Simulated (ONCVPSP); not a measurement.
# Pseudopotential generation for P: ONCV, LDA (Perdew-Wang 92)

Aim: build the potential from the settings below, then test how well it stands in for the atom: other configurations, scattering, ghost states and the plane-wave cutoff that it needs.

The numbers are computed with ONCVPSP 4.0.1.1 (patched build) (LDA (Perdew-Wang 92), scalar-relativistic, spin-unpolarised reference atom).

## 1. The atom and the settings

The settings as typed:

| Item | Value |
| --- | --- |
| element | phosphorus (P, Z = 15) |
| type | optimised norm-conserving Vanderbilt (ONCV) |
| frozen core | [Ne] |
| valence charge | 5 |
| reference configuration | 3s2 3p3 |
| partial waves | 3s: rc 1.25 bohr, ncon 3, nbas 6, qcut 6.2 1/bohr, 2 projectors, debl 2.5 Ha; 3p: rc 1.25 bohr, ncon 4, nbas 8, qcut 6.6 1/bohr, 2 projectors, debl 2.6 Ha; d scattering state at 0.06 Ha: rc 1.20 bohr, ncon 4, nbas 6, qcut 7.6 1/bohr, 3 projectors, debl 1.9 Ha |
| local potential | polynomial inside 0.95 bohr (lpopt 3, dvloc0 0 Ha) |
| core correction | not asked for |

The outer shells as boxes (Hund's rule for the drawing; the calculation is spin-unpolarised):

```
[Ne] core
3s [↑↓]
3p [↑ ][↑ ][↑ ]
```

An earlier all-electron run gives the scale for the radii.

All-electron outer shells of the reference configuration (LDA (PZ), scalar-relativistic, ld1.x):

```csv
shell,level (eV),outermost node (bohr),outermost maximum (bohr)
2s,-173.14,0.14,0.42
2p,-124.52,–,0.35
3s,-14.02,0.66,1.56
3p,-5.60,0.64,1.83
```

## 2. The generation run

P.dat

```
# ATOM AND REFERENCE CONFIGURATION
# atsym  z   nc   nv     iexc    psfile
  P 15.00    3    2  -001012      upf
#
#   n    l    f
    1    0    2.00
    2    0    2.00
    2    1    6.00
    3    0    2.00
    3    1    3.00
#
# PSEUDOPOTENTIAL AND OPTIMIZATION
# lmax
    2
#
#   l,   rc,      ep,       ncon, nbas, qcut
    0    1.25    0.00    3    6    6.20
    1    1.25    0.00    4    8    6.60
    2    1.20    0.06    4    6    7.60
#
# LOCAL POTENTIAL
# lloc, lpopt,  rc(5),   dvloc0
    4    3    0.95    0.00
#
# VANDERBILT-KLEINMAN-BYLANDER PROJECTORs
# l, nproj, debl
    0    2    2.50
    1    2    2.60
    2    3    1.90
#
# MODEL CORE CHARGE
# icmod, fcfact, rcfact
    0    0.00    0.00
#
# LOG DERIVATIVE ANALYSIS
# epsh1, epsh2, depsh
   -2.00    5.00    0.02
#
# OUTPUT GRID
# rlmax, drl
    6.00    0.01
#
# TEST CONFIGURATIONS
# ncnf
    4
# nvcnf
#   n    l    f
    2
    3    0    2.00
    3    1    2.00
#
    2
    3    0    2.00
    3    1    1.00
#
    2
    3    0    2.00
    3    1    0.00
#
    2
    3    0    2.00
    3    1    2.50
#
```

Started as:

```console
$ oncvpsp.x < P.dat > P.out
```

The output, P.out (without the consistency checks and plot data):

```text
ONCVPSP  (Optimized Norm-Conservinng Vanderbilt PSeudopotential)
scalar-relativistic version 4.0.1.1, modified

#   n    l    f        energy (Ha)
    1    0    2.00    -7.6293864E+01
    2    0    2.00    -6.3630301E+00
    2    1    6.00    -4.5759359E+00
    3    0    2.00    -5.1509877E-01
    3    1    3.00    -2.0567720E-01

Reference configufation results
  iterations    23
  all-electron total energy (Ha)   -3.40788524D+02

Begin loop to  construct optimized pseudo wave functions
and semi-local pseudopoentials for all angular momenta

   Wellstate for l =  0  n =  5
     eigenvalue =   1.9849
     asymptotic potential =   2.4849
     half-point radius =  3.6963

Calculating optimized projector #   1

 for l=   0

    Fraction of norm inside rc  0.176822
    Optimizing pswf for qcut=   6.18 a_B^-1,  ecut=  19.13 Ha
    Residual kinetic energy error=  2.64D-04 Ha

    Energy error per electron        Cutoff
         Ha          eV             Ha
         0.01000     0.27211        6.83
         0.00100     0.02721       10.05
         0.00010     0.00272       54.15
         0.00001     0.00027      103.74

Calculating optimized projector #   2

 for l=   0

    Fraction of norm inside rc  0.075795
    Optimizing pswf for qcut=   6.18 a_B^-1,  ecut=  19.13 Ha
    Residual kinetic energy error=  1.47D-03 Ha

    Energy error per electron        Cutoff
         Ha          eV             Ha
         0.01000     0.27211       13.10
         0.00100     0.02721       20.57
         0.00010     0.00272       78.63
         0.00001     0.00027      129.91

   Wellstate for l =  1  n =  5
     eigenvalue =   2.3943
     asymptotic potential =   2.8943
     half-point radius =  3.5605

Calculating optimized projector #   1

 for l=   1

    Fraction of norm inside rc  0.103335
    Optimizing pswf for qcut=   6.59 a_B^-1,  ecut=  21.69 Ha
    Residual kinetic energy error=  1.47D-03 Ha

    Energy error per electron        Cutoff
         Ha          eV             Ha
         0.01000     0.27211        3.48
         0.00100     0.02721       27.85
         0.00010     0.00272      122.58
         0.00001     0.00027      151.42

Calculating optimized projector #   2

 for l=   1

    Fraction of norm inside rc  0.088141
    Optimizing pswf for qcut=   6.59 a_B^-1,  ecut=  21.69 Ha
    Residual kinetic energy error=  4.16D-02 Ha

    Energy error per electron        Cutoff
         Ha          eV             Ha
         0.01000     0.27211       34.05
         0.00100     0.02721      154.43
         0.00010     0.00272      180.40
         0.00001     0.00027      240.72

   Wellstate for l =  2  n =  3
     eigenvalue =   0.0600
     asymptotic potential =   0.5600
     half-point radius = 24.2440

   Wellstate for l =  2  n =  4
     eigenvalue =   1.9600
     asymptotic potential =   2.4600
     half-point radius =  2.8325

   Wellstate for l =  2  n =  5
     eigenvalue =   3.8600
     asymptotic potential =   4.3600
     half-point radius =  2.8979

Calculating optimized projector #   1

 for l=   2

    Fraction of norm inside rc  0.003183
    Optimizing pswf for qcut=   7.60 a_B^-1,  ecut=  28.88 Ha
    Residual kinetic energy error=  2.87D-05 Ha

    Energy error per electron        Cutoff
         Ha          eV             Ha
         0.01000     0.27211        2.51
         0.00100     0.02721       10.83
         0.00010     0.00272       22.78
         0.00001     0.00027       38.98

Calculating optimized projector #   2

 for l=   2

    Fraction of norm inside rc  0.179448
    Optimizing pswf for qcut=   7.60 a_B^-1,  ecut=  28.88 Ha
    Residual kinetic energy error=  5.15D-03 Ha

    Energy error per electron        Cutoff
         Ha          eV             Ha
         0.01000     0.27211       25.61
         0.00100     0.02721       35.94
         0.00010     0.00272       66.08
         0.00001     0.00027       90.54

Calculating optimized projector #   3

 for l=   2

    Fraction of norm inside rc  0.121275
    Optimizing pswf for qcut=   7.60 a_B^-1,  ecut=  28.88 Ha
    Residual kinetic energy error=  1.18D-02 Ha

    Energy error per electron        Cutoff
         Ha          eV             Ha
         0.01000     0.27211       29.63
         0.00100     0.02721       58.41
         0.00010     0.00272      131.06
         0.00001     0.00027      155.74

Construct Vanderbilt / Kleinmman-Bylander projectors

B matrix Hermiticity error, ll=   0
   1   2   -1.1266E-04

  Orthonormal projector coefficients -8.6028E+00  4.1059E+00

B matrix Hermiticity error, ll=   1
   1   2   -9.2330E-05

  Orthonormal projector coefficients -1.9893E+01  2.7495E+00

B matrix Hermiticity error, ll=   2
   1   2    9.5420E-06
   1   3   -1.9159E-05
   2   3    9.4789E-05

  Orthonormal projector coefficients -6.2617E+01 -6.4054E+00 -1.6414E+00

Pseudoatom total energy   -6.409399

Diagnostic tests using Vanderbilt-Kleinman-Bylander pseudopotentials
  1 or more projectors used as specified by nproj input data

   l    rcore       rmatch      e in        delta e   norm test  slope test

   0   1.2529184   1.2909597  -0.5150988  -0.0000526   0.9999995   1.0002605
run_diag: lschvkbbe ERROR   2   1   0  60  1.98490122E+00  1.73641109E+00
   0   1.2529184   1.2909597   1.9849012  -0.2484901   0.1460324   0.1796613

   1   1.2529184   1.2909597  -0.2056772   0.0000071   1.0000530   1.0000445
run_diag: lschvkbbe ERROR   2   2   1  60  2.39432280E+00  2.10489052E+00
   1   1.2529184   1.2909597   2.3943228  -0.2894323   0.0673495   0.0883012

   2   1.2015364   1.2380176   0.0600000   0.0000176   1.0000748   1.0000748
   2   1.2015364   1.2380176   1.9600000   0.0000077   1.0001771   1.0001771
   2   1.2015364   1.2380176   3.8600000   0.0000125   1.0002514   1.0002514

 Testing for bound ghosts
   n   l    E NL Schr. Eq   E Basis Diag.   E Cutoff

       0                       -5.231252     78.87  WARNING - GHOST(-)
   1   0       -0.515151       -0.476260     78.87

       1                       -2.384578    190.82  WARNING - GHOST(-)
   2   1       -0.205670       -0.113190    190.82

 Testing for highly-localized positive-energy ghosts
       l    <radius>/rc     E Basis Diag.   E Cutoff

       2        0.391135        2.574170    176.85  WARNING - GHOST(+)

Test configuration 0

   n   l     f        eae           eps        diff
   1   0  2.0000  -76.29386425
   2   0  2.0000   -6.36303011
   2   1  6.0000   -4.57593588
   3   0  2.0000   -0.51509877   -0.51515142   -5.26D-05
   3   1  3.0000   -0.20567720   -0.20567013    7.07D-06

    Total energies and differences
      AE_ref= -3.40788524D+02  AE_tst= -3.40788524D+02  dif=  0.00D+00
      PS_ref= -6.40939929D+00  PS_tst= -6.40939929D+00  dif= -2.22D-14
      PSP excitation error=  2.22D-14

Test configuration 1

   n   l     f        eae           eps        diff
   1   0  2.0000  -76.69251467
   2   0  2.0000   -6.75345393
   2   1  6.0000   -4.96718825
   3   0  2.0000   -0.85702788   -0.85675788    2.70D-04
   3   1  2.0000   -0.52553780   -0.52529532    2.42D-04

    Total energies and differences
      AE_ref= -3.40788524D+02  AE_tst= -3.40427834D+02  dif=  3.61D-01
      PS_ref= -6.40939929D+00  PS_tst= -6.04876784D+00  dif=  3.61D-01
      PSP excitation error=  5.88D-05

Test configuration 2

   n   l     f        eae           eps        diff
   1   0  2.0000  -77.18409326
   2   0  2.0000   -7.22761437
   2   1  6.0000   -5.44299769
   3   0  2.0000   -1.24992856   -1.24810183    1.83D-03
   3   1  1.0000   -0.89633635   -0.89479650    1.54D-03

    Total energies and differences
      AE_ref= -3.40788524D+02  AE_tst= -3.39720632D+02  dif=  1.07D+00
      PS_ref= -6.40939929D+00  PS_tst= -5.34227613D+00  dif=  1.07D+00
      PSP excitation error=  7.68D-04

Test configuration 3

   n   l     f        eae           eps        diff
   1   0  2.0000  -77.75925623
   2   0  2.0000   -7.77448493
   2   1  6.0000   -5.99247477
   3   0  2.0000   -1.68103356   -1.67460370    6.43D-03

    Total energies and differences
      AE_ref= -3.40788524D+02  AE_tst= -3.38622218D+02  dif=  2.17D+00
      PS_ref= -6.40939929D+00  PS_tst= -4.24704692D+00  dif=  2.16D+00
      PSP excitation error=  3.95D-03

Test configuration 4

   n   l     f        eae           eps        diff
   1   0  2.0000  -76.48065564
   2   0  2.0000   -6.54673647
   2   1  6.0000   -4.75996336
   3   0  2.0000   -0.67861524   -0.67858983    2.54D-05
   3   1  2.5000   -0.35827485   -0.35821571    5.91D-05

    Total energies and differences
      AE_ref= -3.40788524D+02  AE_tst= -3.40648212D+02  dif=  1.40D-01
      PS_ref= -6.40939929D+00  PS_tst= -6.26909157D+00  dif=  1.40D-01
      PSP excitation error=  4.12D-06
```

Run time: 4.6 s. Hardware: 1 thread of Neoverse-N1, shared host.

All-electron and pseudo partial waves u(r) = r·R(r), from the program's wave files:

```csv
r (bohr),3p AE,3p PS
0.062,-0.0670,0.0025
0.125,-0.1743,0.0106
0.188,-0.2556,0.0247
0.250,-0.2956,0.0444
0.312,-0.2985,0.0686
0.375,-0.2718,0.0960
0.438,-0.2236,0.1245
0.500,-0.1623,0.1534
0.562,-0.0929,0.1836
0.625,-0.0185,0.2164
0.688,0.0566,0.2508
0.750,0.1290,0.2845
0.812,0.1982,0.3163
0.875,0.2644,0.3463
0.938,0.3255,0.3755
1.000,0.3805,0.4059
1.062,0.4301,0.4399
1.125,0.4752,0.4774
1.188,0.5149,0.5150
1.250,0.5490,0.5489
1.312,0.5783,0.5782
1.375,0.6035,0.6034
1.438,0.6243,0.6243
1.500,0.6410,0.6410
1.562,0.6540,0.6540
1.625,0.6639,0.6639
```

## 3. The configuration tests of the same run

Energies count from the reference configuration 3s2 3p3; the error is all-electron less pseudo.

```csv
valence configuration,charge,ΔE all-electron (eV),error AE − PS (meV)
3s2 3p2,+1,9.815,+1.6
3s2 3p1,+2,29.059,+21
3s2 3p0,+3,58.948,+107
3s2 3p2.5,+0.5,3.818,+0.1
```

## 4. Logarithmic derivatives

Taken from the files of the generation run. The phase is arctan(r·R′/R) of the radial function R, unwrapped, with energies in Ha. A pole is an energy at which the radial function vanishes at the test radius. The pseudo phase is shifted by a multiple of π to meet the all-electron one at the reference energy. Levels narrower than the energy grid can be missing from the poles. The last column is the largest difference on the grid between −0.5 and +0.5 Ha.

```tsv
channel	radius (bohr)	reference (Ha)	poles AE	poles PS	window around the reference with phases within 0.05 rad (Ha)	largest difference near zero (rad)
s	1.27	-0.52	none	none	the whole range	0.000
p	1.27	-0.21	none	none	above -1.7	0.001
d	1.22	0.06	none	2.52	below 2.5	0.000
```

Phases (rad) along the scan:

```csv
E (Ha),p AE,p PS,s AE,s PS
-1.98,0.985,1.078,0.773,0.775
-1.62,0.892,0.927,0.622,0.623
-1.26,0.768,0.784,0.419,0.419
-0.90,0.602,0.608,0.157,0.157
-0.54,0.377,0.378,-0.147,-0.148
-0.18,0.087,0.087,-0.446,-0.446
0.18,-0.238,-0.237,-0.696,-0.696
0.54,-0.540,-0.538,-0.887,-0.887
0.90,-0.780,-0.779,-1.028,-1.028
1.26,-0.958,-0.957,-1.134,-1.134
1.62,-1.088,-1.088,-1.215,-1.215
1.98,-1.185,-1.185,-1.278,-1.279
2.34,-1.260,-1.259,-1.330,-1.330
2.70,-1.318,-1.318,-1.372,-1.372
3.06,-1.366,-1.366,-1.407,-1.407
3.42,-1.406,-1.405,-1.438,-1.437
3.78,-1.440,-1.438,-1.464,-1.464
4.14,-1.469,-1.467,-1.488,-1.488
4.50,-1.495,-1.492,-1.509,-1.509
4.86,-1.519,-1.514,-1.529,-1.528
```

## 5. Plane-wave cutoff and ghosts

Read off the output, the cutoffs (Ha) at which the residual kinetic energy of the hardest occupied pseudo-wave falls to 1 and 0.1 mHa per electron: 28 Ha and 123 Ha.

The program's own ghost test: GHOST(-) flagged for s at -142.3 eV, p at -64.9 eV; GHOST(+) flagged for d at 70.0 eV.

Cutoff (Ha) at which the first wave of each channel reaches a given error (Ha per electron):

```csv
error,s,p,d
1.0e-02,6.8,3.5,2.5
3.2e-03,8.5,14.6,5.8
1.0e-03,10.1,27.9,10.8
3.2e-04,17.2,103.1,16.8
1.0e-04,54.1,122.6,22.8
3.2e-05,71.0,133.2,28.3
1.0e-05,103.7,151.4,39.0
```

## 6. Summary of results

```
                                                quantity                            value
  cutoffs for 1 and 0.1 mHa per electron, occupied waves                 28 Ha and 123 Ha
                                            bound ghosts  s at -142.35 eV, p at -64.89 eV
                                          GHOST(+) flags                       d at 70 eV
                            largest test error (AE − PS)            +107 meV, for 3s2 3p0
largest phase difference near zero energy, channels read                        0.001 rad
```

What this shows: It has a bound ghost (s, p), a state that the atom doesn't have, and that rules the file out. By total energies transferability is fair for so large an energy: the largest error is 107 meV on 58.9 eV, for 3s2 3p0. That test lies far up in energy; among those under 40 eV, nearer to bonding, the largest error is 21 meV. By its cutoff, 28 Ha for the looser tolerance, it is of middling hardness. The tighter tolerance needs 123 Ha, and converged work needs a cutoff nearer that. At the looser tolerance the 3p wave is the slowest; 3s needs 10 Ha. Near zero energy the phases of the channels with partial waves agree within 0.001 rad. The program also flags highly localised states, GHOST(+) (d). All of this concerns the isolated atom, not yet a solid.
